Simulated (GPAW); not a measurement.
# ZrB (Fm-3m) in GPAW: elastic constants with RPBE+D3

Aim: the elastic constants of ZrB with RPBE+D3.

Program: GPAW 26.7.0. These are calculated values, not measurements. Logs are shortened: lines on timing, memory, paths and dates and some standing lists are left out, and cuts for length are marked. The log counts tension as positive stress, the text compression.

**1. The crystal as given**

The structure is cubic, space group Fm-3m (No. 225). Conventional cell: a = 4.650 Å, b = 4.650 Å, c = 4.650 Å, α = 90.00°, β = 90.00°, γ = 90.00°. Zr (site symmetry m-3m) is surrounded by 6 B at 2.33 Å. B (site symmetry m-3m) has 6 Zr at 2.33 Å as nearest neighbours.

**2. Elastic constants, RPBE+D3, 12.57 Å³/atom**

run.py reads:

```python
import json
import numpy as np
import spglib
from ase import Atoms
from ase.calculators.mixing import SumCalculator
from ase.constraints import FixSymmetry
from ase.filters import FrechetCellFilter
from ase.io import read, write
from ase.optimize import BFGS
from ase.stress import full_3x3_to_voigt_6_stress, voigt_6_to_full_3x3_strain, voigt_6_to_full_3x3_stress
from ase.units import GPa
from dftd3.ase import DFTD3
from gpaw import GPAW, PW

atoms = read('ZrB.cif')
cell, positions, numbers = spglib.find_primitive(
    (atoms.cell[:], atoms.get_scaled_positions(), atoms.numbers), symprec=1e-4)
atoms = Atoms(numbers, cell=cell, scaled_positions=positions, pbc=True)

calc = GPAW(mode=PW(800),
            xc='RPBE',
            kpts={'size': (10, 10, 10), 'gamma': True},
            occupations={'name': 'fermi-dirac', 'width': 0.05},
            nbands=15,
            convergence={'density': 1e-06, 'eigenstates': 1e-09},
            eigensolver={'name': 'davidson', 'niter': 2},
            maxiter=100,
            txt='gpaw.txt')
atoms.calc = SumCalculator([calc, DFTD3(method='rpbe', damping='d3zero')])
atoms.set_constraint(FixSymmetry(atoms))
BFGS(FrechetCellFilter(atoms), trajectory='relax.traj', logfile='-').run(fmax=0.005, steps=40)
atoms.set_constraint()
energy = atoms.get_potential_energy()
forces = atoms.get_forces()
stress = atoms.get_stress()
calc.write('gs.gpw')
write('result.traj', atoms)
print('Cell:', atoms.cell.cellpar().round(4))
print(atoms.get_scaled_positions().round(5))

gpts = tuple(int(n) for n in calc.get_number_of_grid_points())
cell = atoms.cell[:].T
dataset = spglib.get_symmetry((atoms.cell[:], atoms.get_scaled_positions(), atoms.numbers), symprec=1e-4)
rotations = [cell @ w @ np.linalg.inv(cell) for w in dataset['rotations']]
strains, clamped, relaxed = [], [], []
for v in [0, 3]:
    for e in (-0.005, 0.005):
        voigt = np.zeros(6)
        voigt[v] = e
        F = voigt_6_to_full_3x3_strain(voigt)
        a = atoms.copy()
        a.set_cell(atoms.cell[:] @ F, scale_atoms=True)
        c = GPAW(mode=PW(800),
                 xc='RPBE',
                 kpts={'size': (10, 10, 10), 'gamma': True},
                 occupations={'name': 'fermi-dirac', 'width': 0.05},
                 nbands=15,
                 convergence={'density': 1e-06, 'eigenstates': 1e-09},
                 eigensolver={'name': 'davidson', 'niter': 2},
                 maxiter=100,
                 gpts=gpts,
                 txt=f'strain-{v}{e:+.3f}.txt')
        a.calc = SumCalculator([c, DFTD3(method='rpbe', damping='d3zero')])
        s0 = s1 = a.get_stress() - stress
        BFGS(a, logfile=None).run(fmax=0.003, steps=25)
        s1 = a.get_stress() - stress
        print(v, e, 'clamped', (s0 / GPa).round(3), 'relaxed', (s1 / GPa).round(3), flush=True)
        for R in rotations:  # images under the point group
            eps = R @ (F - np.eye(3)) @ R.T
            strains.append(full_3x3_to_voigt_6_stress(eps) * [1, 1, 1, 2, 2, 2])
            for s, rows in ((s0, clamped), (s1, relaxed)):
                rows.append(full_3x3_to_voigt_6_stress(R @ voigt_6_to_full_3x3_stress(s) @ R.T))

C0, C = (np.linalg.lstsq(np.array(strains), np.array(s), rcond=None)[0].T / GPa for s in (clamped, relaxed))
print('Clamped-ion Cij (GPa):')
print(C0.round(1))
print('Relaxed-ion Cij (GPa):')
print(C.round(1))
json.dump({'clamped': C0.tolist(), 'relaxed': C.tolist()}, open('elastic.json', 'w'))
```

ZrB.cif reads:

```cif
data_ZrB
_cell_length_a 4.65000000
_cell_length_b 4.65000000
_cell_length_c 4.65000000
_cell_angle_alpha 90.00000000
_cell_angle_beta 90.00000000
_cell_angle_gamma 90.00000000
_space_group_name_H-M_alt 'Fm-3m'
_space_group_name_Hall '-F 4 2 3'
_space_group_IT_number 225
loop_
_space_group_symop_operation_xyz
'x,y,z'
'-x,-y,-z'
'-y,x,z'
'y,-x,-z'
'-x,-y,z'
'x,y,-z'
'y,-x,z'
'-y,x,-z'
'x,-y,-z'
'-x,y,z'
'-y,-x,-z'
'y,x,z'
'-x,y,-z'
'x,-y,z'
'y,x,-z'
'-y,-x,z'
'z,x,y'
'-z,-x,-y'
'z,-y,x'
'-z,y,-x'
'z,-x,-y'
'-z,x,y'
'z,y,-x'
'-z,-y,x'
'-z,x,-y'
'z,-x,y'
'-z,-y,-x'
'z,y,x'
'-z,-x,y'
'z,x,-y'
'-z,y,x'
'z,-y,-x'
'y,z,x'
'-y,-z,-x'
'x,z,-y'
'-x,-z,y'
'-y,z,-x'
'y,-z,x'
'-x,z,y'
'x,-z,-y'
'-y,-z,x'
'y,z,-x'
'-x,-z,-y'
'x,z,y'
'y,-z,-x'
'-y,z,x'
'x,-z,y'
'-x,z,-y'
'x,y+1/2,z+1/2'
'-x,-y+1/2,-z+1/2'
'-y,x+1/2,z+1/2'
'y,-x+1/2,-z+1/2'
[... 63 lines left out ...]
'-z+1/2,y,-x+1/2'
'z+1/2,-x,-y+1/2'
'-z+1/2,x,y+1/2'
'z+1/2,y,-x+1/2'
'-z+1/2,-y,x+1/2'
'-z+1/2,x,-y+1/2'
'z+1/2,-x,y+1/2'
'-z+1/2,-y,-x+1/2'
'z+1/2,y,x+1/2'
'-z+1/2,-x,y+1/2'
'z+1/2,x,-y+1/2'
'-z+1/2,y,x+1/2'
'z+1/2,-y,-x+1/2'
'y+1/2,z,x+1/2'
'-y+1/2,-z,-x+1/2'
'x+1/2,z,-y+1/2'
'-x+1/2,-z,y+1/2'
'-y+1/2,z,-x+1/2'
'y+1/2,-z,x+1/2'
'-x+1/2,z,y+1/2'
'x+1/2,-z,-y+1/2'
'-y+1/2,-z,x+1/2'
'y+1/2,z,-x+1/2'
'-x+1/2,-z,-y+1/2'
'x+1/2,z,y+1/2'
'y+1/2,-z,-x+1/2'
'-y+1/2,z,x+1/2'
'x+1/2,-z,y+1/2'
'-x+1/2,z,-y+1/2'
'x+1/2,y+1/2,z'
'-x+1/2,-y+1/2,-z'
'-y+1/2,x+1/2,z'
'y+1/2,-x+1/2,-z'
'-x+1/2,-y+1/2,z'
'x+1/2,y+1/2,-z'
'y+1/2,-x+1/2,z'
'-y+1/2,x+1/2,-z'
'x+1/2,-y+1/2,-z'
'-x+1/2,y+1/2,z'
'-y+1/2,-x+1/2,-z'
'y+1/2,x+1/2,z'
'-x+1/2,y+1/2,-z'
'x+1/2,-y+1/2,z'
'y+1/2,x+1/2,-z'
'-y+1/2,-x+1/2,z'
'z+1/2,x+1/2,y'
'-z+1/2,-x+1/2,-y'
'z+1/2,-y+1/2,x'
'-z+1/2,y+1/2,-x'
'z+1/2,-x+1/2,-y'
'-z+1/2,x+1/2,y'
'z+1/2,y+1/2,-x'
'-z+1/2,-y+1/2,x'
'-z+1/2,x+1/2,-y'
'z+1/2,-x+1/2,y'
'-z+1/2,-y+1/2,-x'
'z+1/2,y+1/2,x'
'-z+1/2,-x+1/2,y'
'z+1/2,x+1/2,-y'
'-z+1/2,y+1/2,x'
'z+1/2,-y+1/2,-x'
'y+1/2,z+1/2,x'
'-y+1/2,-z+1/2,-x'
'x+1/2,z+1/2,-y'
'-x+1/2,-z+1/2,y'
'-y+1/2,z+1/2,-x'
'y+1/2,-z+1/2,x'
'-x+1/2,z+1/2,y'
'x+1/2,-z+1/2,-y'
'-y+1/2,-z+1/2,x'
'y+1/2,z+1/2,-x'
'-x+1/2,-z+1/2,-y'
'x+1/2,z+1/2,y'
'y+1/2,-z+1/2,-x'
'-y+1/2,z+1/2,x'
'x+1/2,-z+1/2,y'
'-x+1/2,z+1/2,-y'
loop_
_atom_site_label
_atom_site_type_symbol
_atom_site_symmetry_multiplicity
_atom_site_Wyckoff_symbol
_atom_site_fract_x
_atom_site_fract_y
_atom_site_fract_z
_atom_site_occupancy
Zr1 Zr 4 a 0.0000000000 0.0000000000 0.0000000000 1
B1 B 4 b 0.5000000000 0.0000000000 0.0000000000 1
```

Potentials or basis: the program's PAW data sets (release 1.2.1) made for this functional, pw.

On the command line:

```
$ OMP_NUM_THREADS=1 python run.py
```

gpaw.txt:

```text
__  _  _
 | _ |_)|_||  |
 |__||  | ||/\| - 26.7.0

Input parameters:
  mode=PW(ecut=800.0),
  convergence={'density': 1e-06, 'eigenstates': 1e-09},
  eigensolver=Davidson(niter=2),
  kpts=MonkhorstPack(size=(10, 10, 10), gamma=True),
  maxiter=100,
  nbands=15,
  occupations=Occupations(name='fermi-dirac', width=0.05),
  xc=XC(name='RPBE')

Diagonalizing LCAO Hamiltonian
Converting LCAO to pw mode

               B

       Zr

Atoms  # Å, Bohr magnetons
|   | symbol |        x |        y |        z |    initial magnetic moments |
|---|--------|----------|----------|----------|-----------------------------|
| 0 |     Zr | 0.000000 | 0.000000 | 0.000000 | ( 0.0000,  0.0000,  0.0000) |
| 1 |      B | 2.325000 | 2.325000 | 2.325000 | ( 0.0000,  0.0000,  0.0000) |

Unit cell  # Å
| periodic |        x |        y |        z |  lengths |    angles |
|----------|----------|----------|----------|----------|-----------|
|      yes | 0.000000 | 2.325000 | 2.325000 | 3.288047 | 60.000000 |
|      yes | 2.325000 | 0.000000 | 2.325000 | 3.288047 | 60.000000 |
|      yes | 2.325000 | 2.325000 | 0.000000 | 3.288047 | 60.000000 |

Number of symmetries: 48
Symmetry operations  # r_c * U_cc + t_c -> r_c
|    | kind |            matrix            |
|----|------|------------------------------|
|  0 |  σ   |  1, 0, 0,  1, 0,-1,  1,-1, 0 |
|  1 |  C2  |  1, 0, 0,  1,-1, 0,  1, 0,-1 |
|  2 |  E   |  1, 0, 0,  0, 1, 0,  0, 0, 1 |
|  3 |  σ   |  1, 0, 0,  0, 0, 1,  0, 1, 0 |
|  4 |  C4  |  1, 0,-1,  1, 0, 0,  1,-1, 0 |
|  5 |  S6  |  1, 0,-1,  1,-1, 0,  1, 0, 0 |
|  6 |  σ   |  1, 0,-1,  0, 1,-1,  0, 0,-1 |
|  7 |  C3  |  1, 0,-1,  0, 0,-1,  0, 1,-1 |
|  8 |  S6  |  1,-1, 0,  1, 0, 0,  1, 0,-1 |
[... 171 lines left out ...]
SCF iterations
|iter     | |      energy | eigst |  dens |
|---------|-|-------------|-------|-------|
|iter:   1| |  -14.390251 | +0.31 |       |
|iter:   2| |  -14.234875 | -0.85 | -0.99 |
|iter:   3| |  -13.643989 | -0.84 | -1.04 |
|iter:   4| |  -13.633979 | -2.68 | -1.79 |
|iter:   5| |  -13.638139 | -3.12 | -2.06 |
|iter:   6| |  -13.638148c| -4.36 | -2.81 |
|iter:   7| |  -13.638153c| -5.28 | -3.34 |
|iter:   8| |  -13.638152c| -6.00 | -4.34 |
|iter:   9| |  -13.638152c| -6.48 | -4.91 |
|iter:  10| |  -13.638152c| -6.95 | -5.63 |
|iter:  11| |  -13.638152c| -7.40 | -5.97 |
|iter:  12| |  -13.638152c| -7.82 | -7.05c|
|iter:  13| |  -13.638152c| -8.24 | -7.36c|
|iter:  14| |  -13.638152c| -8.66 | -8.29c|
|iter:  15| |  -13.638152c| -9.08c| -8.30c|
[... 41 lines left out ...]
Stress tensor  # eV/Ang^3
|         x |         y |         z |
|-----------|-----------|-----------|
| -0.233627 |  0.000000 |  0.000000 |
|  0.000000 | -0.233627 |  0.000000 |
|  0.000000 |  0.000000 | -0.233627 |

Forces  # eV/Ang
|        x |       y |       z |
|----------|---------|---------|
|  0.00000 | 0.00000 | 0.00000 |  # Zr   0
| -0.00000 | 0.00000 | 0.00000 |  # B    1

Interpolating wave functions to new cell

               B

       Zr

Atoms  # Å, Bohr magnetons
|   | symbol |        x |        y |        z |    initial magnetic moments |
|---|--------|----------|----------|----------|-----------------------------|
| 0 |     Zr | 0.000000 | 0.000000 | 0.000000 | ( 0.0000,  0.0000,  0.0000) |
| 1 |      B | 2.365160 | 2.365160 | 2.365160 | ( 0.0000,  0.0000,  0.0000) |

Unit cell  # Å
| periodic |         x |         y |        z |  lengths |    angles |
|----------|-----------|-----------|----------|----------|-----------|
|      yes | -0.000000 |  2.365160 | 2.365160 | 3.344841 | 60.000000 |
|      yes |  2.365160 | -0.000000 | 2.365160 | 3.344841 | 60.000000 |
|      yes |  2.365160 |  2.365160 | 0.000000 | 3.344841 | 60.000000 |

Number of symmetries: 48
Symmetry operations  # r_c * U_cc + t_c -> r_c
|    | kind |            matrix            |
|----|------|------------------------------|
|  0 |  σ   |  1, 0, 0,  1, 0,-1,  1,-1, 0 |
|  1 |  C2  |  1, 0, 0,  1,-1, 0,  1, 0,-1 |
|  2 |  E   |  1, 0, 0,  0, 1, 0,  0, 0, 1 |
|  3 |  σ   |  1, 0, 0,  0, 0, 1,  0, 1, 0 |
|  4 |  C4  |  1, 0,-1,  1, 0, 0,  1,-1, 0 |
|  5 |  S6  |  1, 0,-1,  1,-1, 0,  1, 0, 0 |
|  6 |  σ   |  1, 0,-1,  0, 1,-1,  0, 0,-1 |
|  7 |  C3  |  1, 0,-1,  0, 0,-1,  0, 1,-1 |
|  8 |  S6  |  1,-1, 0,  1, 0, 0,  1, 0,-1 |
[... 227 lines left out ...]
Stress tensor  # eV/Ang^3
|         x |         y |         z |
|-----------|-----------|-----------|
| -0.149243 |  0.000000 |  0.000000 |
|  0.000000 | -0.149243 | -0.000000 |
|  0.000000 | -0.000000 | -0.149243 |

Forces  # eV/Ang
|        x |        y |        z |
|----------|----------|----------|
|  0.00000 | -0.00000 | -0.00000 |  # Zr   0
| -0.00000 |  0.00000 |  0.00000 |  # B    1

Interpolating wave functions to new cell

               B
[... 256 lines left out ...]
Stress tensor  # eV/Ang^3
|         x |         y |         z |
|-----------|-----------|-----------|
| -0.041526 | -0.000000 |  0.000000 |
| -0.000000 | -0.041526 |  0.000000 |
|  0.000000 |  0.000000 | -0.041526 |

Forces  # eV/Ang
|       x |       y |       z |
|---------|---------|---------|
| 0.00000 | 0.00000 | 0.00000 |  # Zr   0
| 0.00000 | 0.00000 | 0.00000 |  # B    1

Interpolating wave functions to new cell

               B
[... 254 lines left out ...]
Stress tensor  # eV/Ang^3
|         x |         y |         z |
|-----------|-----------|-----------|
| -0.029417 |  0.000000 |  0.000000 |
|  0.000000 | -0.029417 |  0.000000 |
|  0.000000 |  0.000000 | -0.029417 |

Forces  # eV/Ang
|       x |        y |        z |
|---------|----------|----------|
| 0.00000 |  0.00000 |  0.00000 |  # Zr   0
| 0.00000 | -0.00000 | -0.00000 |  # B    1

Interpolating wave functions to new cell

               B
[... 200 lines left out ...]
SCF iterations
|iter     | |      energy | eigst |  dens |
|---------|-|-------------|-------|-------|
|iter:   1| |  -14.113340 |       |       |
|iter:   2| |  -14.113335 | -5.35 | -3.34 |
|iter:   3| |  -14.113321c| -4.79 | -3.35 |
|iter:   4| |  -14.113308c| -5.71 | -3.47 |
|iter:   5| |  -14.113309c| -7.23 | -4.32 |
|iter:   6| |  -14.113309c| -8.31 | -5.04 |
|iter:   7| |  -14.113309c| -9.34c| -5.47 |
|iter:   8| |  -14.113309c| -9.80c| -5.83 |
|iter:   9| |  -14.113309c|-10.58c| -6.76c|

Converged in 9 steps
Energy contributions relative to reference atoms: (reference = -98571.776499)

Energy contributions:
  Kinetic:          11.582278
  Coulomb:         -12.200910
  Zero:              0.356003
  External:          0.000000
  Xc:              -13.844570
  Entropy:          -0.012219
  Spinorbit:         0.000000
  ----------------------------
  Free energy:     -14.119418
  Extrapolated:    -14.113309
[... 26 lines left out ...]
Stress tensor  # eV/Ang^3
|         x |         y |         z |
|-----------|-----------|-----------|
| -0.028247 |  0.000000 |  0.000000 |
|  0.000000 | -0.028247 |  0.000000 |
|  0.000000 |  0.000000 | -0.028247 |

Forces  # eV/Ang
|       x |       y |        z |
|---------|---------|----------|
| 0.00000 | 0.00000 |  0.00000 |  # Zr   0
| 0.00000 | 0.00000 | -0.00000 |  # B    1

# Writing to gs.gpw (mode='')
```

Run time: 7.2 min. Hardware: 1 thread of Arm Neoverse V2, shared host; peak memory 0.48 GiB.

What came out:

* Free energy: -14.8909 eV
* Relaxed volume: 14.55 Å³/atom
* Relaxed cell: a = 3.452 Å, b = 3.452 Å, c = 3.452 Å, α = 60.00°, β = 60.00°, γ = 60.00°
* Space group after relaxing (to 0.05 Å): Fm-3m (No. 225)
* Pressure after relaxing: 0.0 GPa
* Band gap on the k mesh: none (metal or under the smearing width)
* Elastic constants C11, C12, C44: 357, 55, 48 GPa
* Voigt bulk modulus: 156 GPa
* Bulk modulus (Hill): 156 GPa
* Shear modulus (Hill): 78 GPa
* Young's modulus: 200 GPa
* Poisson's ratio (from the elastic constants): 0.29
* Dispersion energy per atom: -0.386 eV

Caveat: the density grid can change from cell to cell, which puts small steps into energies and stress; the volume moved by over 15 % at a fixed basis, so the end points are rough; elastic constants of metals need much finer meshes, so these are rough; pairwise dispersion overbinds metals, which lowers pressure and volume.
